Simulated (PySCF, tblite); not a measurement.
# C5H9F3GeO: geometry, infrared bands and NMR shifts

Aim: predict the infrared bands and NMR shifts of C5H9F3GeO (`FC(F)(F)O[C@@H]1CC[C@@H]1[GeH3]`).

Programs: tblite 0.8.0 and PySCF 2.14.0, with density-fitted response routines of our own. Each step states its level of theory. These are calculated values for one molecule in the gas phase, unless marked as measured. Atoms are numbered from 0 throughout.

## Step 1: The molecule as given

19 atoms, charge 0, multiplicity 1; geometry from: force field or distance geometry start.

Bonds of the start (Å): F0–C1 1.39, C1–F2 1.38, C1–F3 1.38, C1–O4 1.41, O4–C5 1.36, C5–C6 1.53, C6–C7 1.51, C7–C8 1.51, C8–Ge9 1.92, C8–C5 1.50, C5–H10 1.12, C6–H11 1.11, C6–H12 1.09, C7–H13 1.10, C7–H14 1.10, C8–H15 1.10, Ge9–H16 1.55, Ge9–H17 1.55, Ge9–H18 1.57.

## Step 2: Geometry optimisation with GFN2-xTB

The job: settings as JSON, then the geometry in Å.

```
{"job": {"kind": "relax", "xc": "GFN2-xTB", "basis": "xTB"}, "charge": 0, "multiplicity": 1}
F     -3.072000    -0.102500     0.234300
C     -2.416100    -0.192900    -0.991500
F     -2.125500    -1.522300    -1.218600
F     -3.153000     0.360900    -2.014400
O     -1.179500     0.461400    -0.788600
C     -0.546800    -0.208200     0.215100
C     -0.159700     0.727800     1.365700
C      1.086200    -0.113500     1.503600
C      0.897900    -0.570800     0.071800
Ge     1.943000     0.348600    -1.247200
H     -1.170700    -1.058500     0.587600
H     -0.890800     0.607600     2.193900
H      0.023600     1.762800     1.081200
H      2.012000     0.428600     1.731600
H      0.896800    -0.949300     2.187800
H      1.037600    -1.663800     0.013200
H      1.862800     1.891700    -1.180900
H      1.504500    -0.102400    -2.665200
H      3.439800    -0.096200    -1.087200
```

Started as:

```console
$ OMP_NUM_THREADS=1 python probes_run.py task.json out
```

This one command runs all jobs of the session in turn.

Output:

```text
step      E/eV     max force
  0    -964.65939    4.679
  1    -965.25726    1.510
  2    -965.42414    1.421
  3    -965.49491    0.768
  4    -965.55144    0.552
  5    -965.57896    0.574
  6    -965.60926    0.638
  7    -965.63077    0.424
  8    -965.65018    0.396
  9    -965.66518    0.333
 10    -965.67857    0.373
 11    -965.69106    0.326
 12    -965.70269    0.247
 13    -965.71331    0.244
 14    -965.72328    0.245
 15    -965.73210    0.213
 16    -965.73925    0.184
 17    -965.74512    0.172
 18    -965.75036    0.207
 19    -965.75534    0.216
 20    -965.76054    0.190
 21    -965.76621    0.205
 22    -965.77195    0.235
 23    -965.77727    0.210
 24    -965.78231    0.198
 25    -965.78753    0.189
 26    -965.79297    0.207
 27    -965.79805    0.200
 28    -965.80225    0.164
 29    -965.80598    0.161
 30    -965.80973    0.189
 31    -965.81342    0.197
 32    -965.81700    0.161
 33    -965.82006    0.116
 34    -965.82226    0.109
 35    -965.82400    0.103
 36    -965.82581    0.107
 37    -965.82763    0.084
 38    -965.82912    0.083
 39    -965.83032    0.073
 40    -965.83156    0.088
 41    -965.83312    0.099
 42    -965.83496    0.085
 43    -965.83639    0.078
 44    -965.83733    0.076
 45    -965.83841    0.073
 46    -965.83998    0.109
 47    -965.84184    0.103
 48    -965.84349    0.082
 49    -965.84485    0.079
 50    -965.84623    0.087
 51    -965.84782    0.112
 52    -965.84923    0.088
 53    -965.85007    0.085
 54    -965.85057    0.072
 55    -965.85109    0.058
 56    -965.85173    0.064
 57    -965.85229    0.047
 58    -965.85263    0.036
 59    -965.85282    0.033
 60    -965.85300    0.031
 61    -965.85317    0.027
 62    -965.85332    0.025
 63    -965.85346    0.029
 64    -965.85366    0.038
 65    -965.85395    0.041
 66    -965.85428    0.039
 67    -965.85456    0.041
 68    -965.85485    0.046
 69    -965.85523    0.061
 70    -965.85576    0.062
 71    -965.85637    0.058
 72    -965.85700    0.057
 73    -965.85760    0.050
 74    -965.85820    0.053
 75    -965.85874    0.041
 76    -965.85913    0.040
 77    -965.85944    0.039
 78    -965.85974    0.047
 79    -965.86003    0.047
 80    -965.86022    0.047
 81    -965.86039    0.030
 82    -965.86055    0.028
 83    -965.86083    0.037
 84    -965.86112    0.043
 85    -965.86147    0.040
 86    -965.86174    0.041
 87    -965.86201    0.043
 88    -965.86235    0.045
 89    -965.86288    0.062
 90    -965.86359    0.069
 91    -965.86435    0.061
 92    -965.86503    0.060
 93    -965.86559    0.083
 94    -965.86595    0.094
 95    -965.86678    0.111
 96    -965.86765    0.099
 97    -965.86997    0.075
 98    -965.87061    0.065
 99    -965.87150    0.045
100    -965.87180    0.045
101    -965.87221    0.049
102    -965.87253    0.048
103    -965.87282    0.043
104    -965.87304    0.053
105    -965.87328    0.051
106    -965.87351    0.036
107    -965.87366    0.023
108    -965.87372    0.025
109    -965.87376    0.022
110    -965.87382    0.021
111    -965.87391    0.020
112    -965.87402    0.021
113    -965.87413    0.025
114    -965.87427    0.031
115    -965.87444    0.040
116    -965.87466    0.049
117    -965.87496    0.045
118    -965.87529    0.050
119    -965.87566    0.049
120    -965.87602    0.047
121    -965.87658    0.063
122    -965.87726    0.072
123    -965.87814    0.067
124    -965.87864    0.081
125    -965.87914    0.053
126    -965.87938    0.039
127    -965.87965    0.045
128    -965.87978    0.038
129    -965.87993    0.031
130    -965.88004    0.027
131    -965.88016    0.029
132    -965.88027    0.018
133    -965.88034    0.020
134    -965.88039    0.018
135    -965.88043    0.015
136    -965.88046    0.016
137    -965.88048    0.010
```

Along the way: (not every step is listed)

| step | energy from step 0 (eV) | largest force (eV/Å) |
| --- | --- | --- |
| 0 | 0.0000 | 4.6785 |
| 1 | -0.5979 | 1.5095 |
| 2 | -0.7647 | 1.4210 |
| 3 | -0.8355 | 0.7678 |
| 4 | -0.8920 | 0.5517 |
| 5 | -0.9196 | 0.5744 |
| 6 | -0.9499 | 0.6378 |
| 7 | -0.9714 | 0.4243 |
| 8 | -0.9908 | 0.3965 |
| 20 | -1.1011 | 0.1900 |
| 32 | -1.1576 | 0.1611 |
| 44 | -1.1779 | 0.0761 |
| 56 | -1.1923 | 0.0637 |
| 68 | -1.1955 | 0.0460 |
| 80 | -1.2008 | 0.0475 |
| 92 | -1.2056 | 0.0598 |
| 104 | -1.2136 | 0.0534 |
| 116 | -1.2153 | 0.0494 |
| 128 | -1.2204 | 0.0381 |
| 132 | -1.2209 | 0.0185 |
| 133 | -1.2210 | 0.0203 |
| 134 | -1.2210 | 0.0180 |
| 135 | -1.2210 | 0.0153 |
| 136 | -1.2211 | 0.0161 |
| 137 | -1.2211 | 0.0100 |

Close pairs (by a distance rule), those that changed most:

| bond | before (Å) | after (Å) | change (Å) |
| --- | --- | --- | --- |
| C1–O4 | 1.414 | 1.313 | -0.101 |
| O4–C5 | 1.362 | 1.444 | +0.081 |
| Ge9–H18 | 1.570 | 1.500 | -0.070 |
| Ge9–H17 | 1.551 | 1.487 | -0.064 |
| C8–Ge9 | 1.918 | 1.980 | +0.062 |
| Ge9–H16 | 1.547 | 1.490 | -0.057 |
| C1–F3 | 1.377 | 1.328 | -0.049 |
| F0–C1 | 1.393 | 1.348 | -0.046 |

The next job starts from the end point, and lists it.

## Step 3: Harmonic vibrations with GFN2-xTB

The job: settings as JSON, then the geometry in Å.

```
{"job": {"kind": "ir", "xc": "GFN2-xTB", "basis": "xTB"}, "charge": 0, "multiplicity": 1}
F     -2.834812     0.817515    -0.113645
C     -2.262174     0.044390    -1.057320
F     -2.899662    -1.139802    -0.966297
F     -2.586693     0.567769    -2.233689
O     -0.957203    -0.051915    -0.950798
C     -0.453753    -0.577642     0.295753
C     -0.299036     0.430963     1.435998
C      1.171789     0.013502     1.571883
C      1.058936    -0.726781     0.227775
Ge     1.770156     0.290041    -1.315262
H     -1.013633    -1.480607     0.553329
H     -0.940183     0.274747     2.300403
H     -0.413856     1.452754     1.079681
H      1.893613     0.828637     1.609699
H      1.345995    -0.653764     2.414049
H      1.416880    -1.756143     0.228002
H      1.361120     1.719946    -1.232571
H      1.365226    -0.295096    -2.621435
H      3.267488     0.250737    -1.233017
```

Output:

```text
mode    cm-1     km/mol
  1      27.4      0.47
  2      71.9      1.36
  3      78.0      0.45
  4      97.2      0.81
  5     160.0      4.10
  6     164.4      0.92
  7     217.2      0.76
  8     307.5      2.60
  9     335.6     14.60
 10     392.7      0.11
 11     440.8      0.93
 12     478.1     45.13
 13     519.5     13.88
 14     540.3     61.24
 15     570.1     10.45
 16     598.7     27.22
 17     631.3     53.56
 18     732.3     13.88
 19     764.1    322.30
 20     822.2     16.62
 21     844.2     91.18
 22     858.3     59.75
 23     867.6    100.42
 24     933.8     23.08
 25     995.5     30.72
 26    1006.2    339.71
 27    1012.9     54.04
 28    1027.3      3.11
 29    1039.1     24.89
 30    1104.4    163.11
 31    1111.0    106.35
 32    1118.2    125.89
 33    1170.1     11.54
 34    1199.7     36.32
 35    1220.1      5.31
 36    1225.8    547.25
 37    1227.2    140.35
 38    1251.9      8.29
 39    1256.1      3.06
 40    1304.3      6.88
 41    1452.6      3.58
 42    1481.0      2.15
 43    1999.2    170.18
 44    2085.8    379.15
 45    2124.1    410.64
 46    2939.9     28.01
 47    2962.9     46.36
 48    2981.8     20.79
 49    3005.1     26.67
 50    3019.3     22.37
 51    3021.5     48.65
```

Which atoms move in the most intense modes:

| cm⁻¹ | km/mol | atoms |
| --- | --- | --- |
| 764 | 322.3 | H16 35 %, H17 33 %, H18 27 % |
| 1006 | 339.7 | C1 70 %, F0 11 % |
| 1104 | 163.1 | C1 38 %, F3 10 % |
| 1226 | 547.2 | C1 51 %, O4 23 % |
| 1227 | 140.3 | H10 20 %, C5 13 %, C1 12 % |
| 1999 | 170.2 | H18 71 %, H16 16 %, H17 13 % |
| 2086 | 379.1 | H16 50 %, H18 27 %, H17 21 % |
| 2124 | 410.6 | H17 65 %, H16 33 % |

## Step 4: Shielding tensors: PBE0/pcSseg-1

Settings changed since step 3:

```diff
@@ -1,2 +1,2 @@
-{"job": {"kind": "ir", "xc": "GFN2-xTB", "basis": "xTB"}, "charge": 0, "multiplicity": 1}
+{"job": {"kind": "nmr", "xc": "PBE0", "basis": "pcSseg-1"}, "charge": 0, "multiplicity": 1}
 F     -2.834812     0.817515    -0.113645
```

With the program's defaults for keys left out, this is: GIAO PBE0/pcSseg-1 NMR shielding, non-relativistic, gas phase.

Output:

```text
coarse grid: 76648 points
cycle   1  E = -2646.3419567504  dE =  1.031e+00  |g| = 1.318e+00  |ddm| = 4.034e+00
cycle   2  E = -2646.1806428161  dE =  1.613e-01  |g| = 1.663e+00  |ddm| = 1.368e+00
cycle   3  E = -2646.5552864225  dE = -3.746e-01  |g| = 1.246e-01  |ddm| = 8.332e-01
cycle   4  E = -2646.5570728874  dE = -1.786e-03  |g| = 5.868e-02  |ddm| = 8.698e-02
cycle   5  E = -2646.5574393402  dE = -3.665e-04  |g| = 6.212e-03  |ddm| = 3.493e-02
cycle   6  E = -2646.5574445761  dE = -5.236e-06  |g| = 2.804e-03  |ddm| = 5.856e-03
final grid: 163448 points
cycle   7  E = -2646.5574589013  dE =  1.558e-06  |g| = 4.247e-03  |ddm| = 4.809e-03
cycle   8  E = -2646.5574547259  dE =  4.175e-06  |g| = 6.566e-03  |ddm| = 6.468e-03
cycle   9  E = -2646.5574618593  dE = -7.133e-06  |g| = 2.324e-04  |ddm| = 3.980e-03
cycle  10  E = -2646.5574618674  dE = -8.106e-09  |g| = 2.948e-05  |ddm| = 1.479e-04
cycle  11  E = -2646.5574618676  dE = -1.346e-10  |g| = 5.305e-06  |ddm| = 2.136e-05
converged SCF energy = -2646.5574618676

GIAO shielding tensors (ppm)
atom      isotropic    diamagn.    paramagn.     s11        s22        s33       span
  0 F      241.901     473.503    -231.602    158.478    213.624    353.603    195.125
  1 C       57.119     237.251    -180.131     48.135     52.206     71.017     22.882
  2 F      247.399     471.217    -223.818    158.458    217.444    366.295    207.837
  3 F      245.800     468.604    -222.804    175.550    206.488    355.363    179.814
  4 O      186.772     404.653    -217.880    151.008    163.512    245.797     94.790
  5 C      110.077     248.053    -137.976     76.530     99.330    154.372     77.842
  6 C      155.366     249.581     -94.215    136.247    147.042    182.809     46.563
  7 C      168.546     250.653     -82.107    155.257    167.690    182.692     27.435
  8 C      160.224     253.535     -93.311    140.942    156.519    183.211     42.269
  9 Ge    1558.343    2754.835   -1196.492   1471.281   1538.851   1664.895    193.613
 10 H       26.713      32.308      -5.595     22.055     28.325     29.758      7.703
 11 H       29.127      30.436      -1.309     24.664     27.497     35.221     10.557
 12 H       28.981      31.077      -2.096     26.444     27.842     32.657      6.214
 13 H       29.855      30.440      -0.586     25.218     28.275     36.071     10.854
 14 H       29.591      30.557      -0.966     26.016     26.340     36.418     10.402
 15 H       29.085      32.449      -3.365     25.063     27.295     34.896      9.833
 16 H       27.956      29.494      -1.538     21.198     24.383     38.286     17.089
 17 H       27.899      29.345      -1.447     20.530     23.711     39.455     18.925
 18 H       28.308      29.097      -0.789     21.634     22.653     40.637     19.003
```

Wall time 1.7 min (1 thread of Arm Neoverse N1, shared host); peak memory 1 GiB.

Shifts follow as δ = σ(reference) − σ, with reference shieldings (ppm) from runs at the same level and on the same kind of geometry: ¹H TMS 31.72, ¹³C TMS 186.9, ¹⁹F CFCl3 170.9, ¹⁷O H2O 336.1, ⁷³Ge GeMe4 1331. The references are single molecules in the gas phase, so shifts against H2O, NH3, PH3, H3PO4 or CFCl3 are not on the usual liquid scales and can be off by tens of ppm. Atoms listed in one row are averaged.

| atoms | environment | σ (ppm) | δ (ppm) |
| --- | --- | --- | --- |
| C1 | CF3 carbon | 57.1 | 129.8 |
| C5 | sp3 CH bonded to O | 110.1 | 76.8 |
| C6 | sp3 CH2 in a ring | 155.4 | 31.6 |
| C8 | sp3 CH bonded to Ge | 160.2 | 26.7 |
| C7 | sp3 CH2 in a ring | 168.5 | 18.4 |
| H10 | hydrogen on an sp3 CH bonded to O | 26.71 | 5.00 |
| H16, H17, H18 | hydrogen on a germanium bonded to C | 28.05 | 3.66 |
| H12 | hydrogen on an sp3 CH2 in a ring | 28.98 | 2.74 |
| H15 | hydrogen on an sp3 CH bonded to Ge | 29.08 | 2.63 |
| H11 | hydrogen on an sp3 CH2 in a ring | 29.13 | 2.59 |
| H14 | hydrogen on an sp3 CH2 in a ring | 29.59 | 2.13 |
| H13 | hydrogen on an sp3 CH2 in a ring | 29.85 | 1.86 |
| F0, F2, F3 | fluorine of an OCF3 group | 245.0 | -74.1 |
| O4 | ether oxygen | 186.8 | 149.3 |
| Ge9 | germanium bonded to C, 3 H | 1558 | -227 |

Charges from the same density, by scheme (e):

| atoms | Mulliken | IAO | Hirshfeld | ESP fit |
| --- | --- | --- | --- | --- |
| F0, F2, F3 | -0.27 | -0.29 | -0.10 | -0.21 |
| C1 | 0.97 | 0.95 | 0.31 | 0.72 |
| O4 | -0.50 | -0.35 | -0.11 | -0.39 |
| C5 | 0.07 | 0.07 | 0.04 | 0.22 |
| C6 | -0.15 | -0.28 | -0.08 | -0.11 |
| C7 | -0.14 | -0.26 | -0.07 | -0.22 |
| C8 | -0.56 | -0.35 | -0.11 | -0.09 |
| Ge9 | 0.32 | 0.48 | 0.29 | 0.20 |

Mayer bond orders: F0–C1 0.99, C1–F2 0.99, C1–F3 1.06, C1–O4 1.13, O4–C5 0.78, C5–C6 1.03, C6–C7 1.06, C7–C8 0.99, C8–Ge9 0.84, C8–C5 0.96.

Ring of atoms C5, C6, C7, C8: NICS(0) -0.9, NICS(1) -0.9, NICS(1)zz 2.9 ppm (means of both faces).

The two faces differ (NICS(1)zz 5.4 and 0.4 ppm).

## Step 5: What came out

```
                                                                 quantity                                         value
                                strongest single infrared mode (GFN2-xTB)                         1226 cm⁻¹, 547 km/mol
                                             zero-point energy (GFN2-xTB)                                 81.2 kcal/mol
                                   ¹³C shifts against TMS (PBE0/pcSseg-1)             129.8, 76.8, 31.6, 26.7, 18.4 ppm
   ¹H shifts against TMS (PBE0/pcSseg-1, means over atoms taken as alike)  5.00, 3.66, 2.74, 2.63, 2.59, 2.13, 1.86 ppm
¹⁹F shifts against CFCl3 (PBE0/pcSseg-1, means over atoms taken as alike)                                     -74.1 ppm
                                   ¹⁷O shifts against H2O (PBE0/pcSseg-1)                                     149.3 ppm
                                ⁷³Ge shifts against GeMe4 (PBE0/pcSseg-1)                                      -227 ppm
```

Relaxing lowered the energy by 1.221 eV in 137 steps; the close pair that moved most is C1–O4, from 1.414 to 1.313 Å. All 51 modes are real, so the xTB geometry is a minimum. GFN2-xTB is a fitted tight-binding method: band positions and strengths are rough. Its intensities can rank the bands wrongly. The most deshielded hydrogen is H10 (hydrogen on an sp3 CH bonded to O), at 5.00 ppm: its carbon carries O, which withdraws density. Spin-orbit coupling is left out, which matters for shieldings and couplings at and beside the heavy atoms.
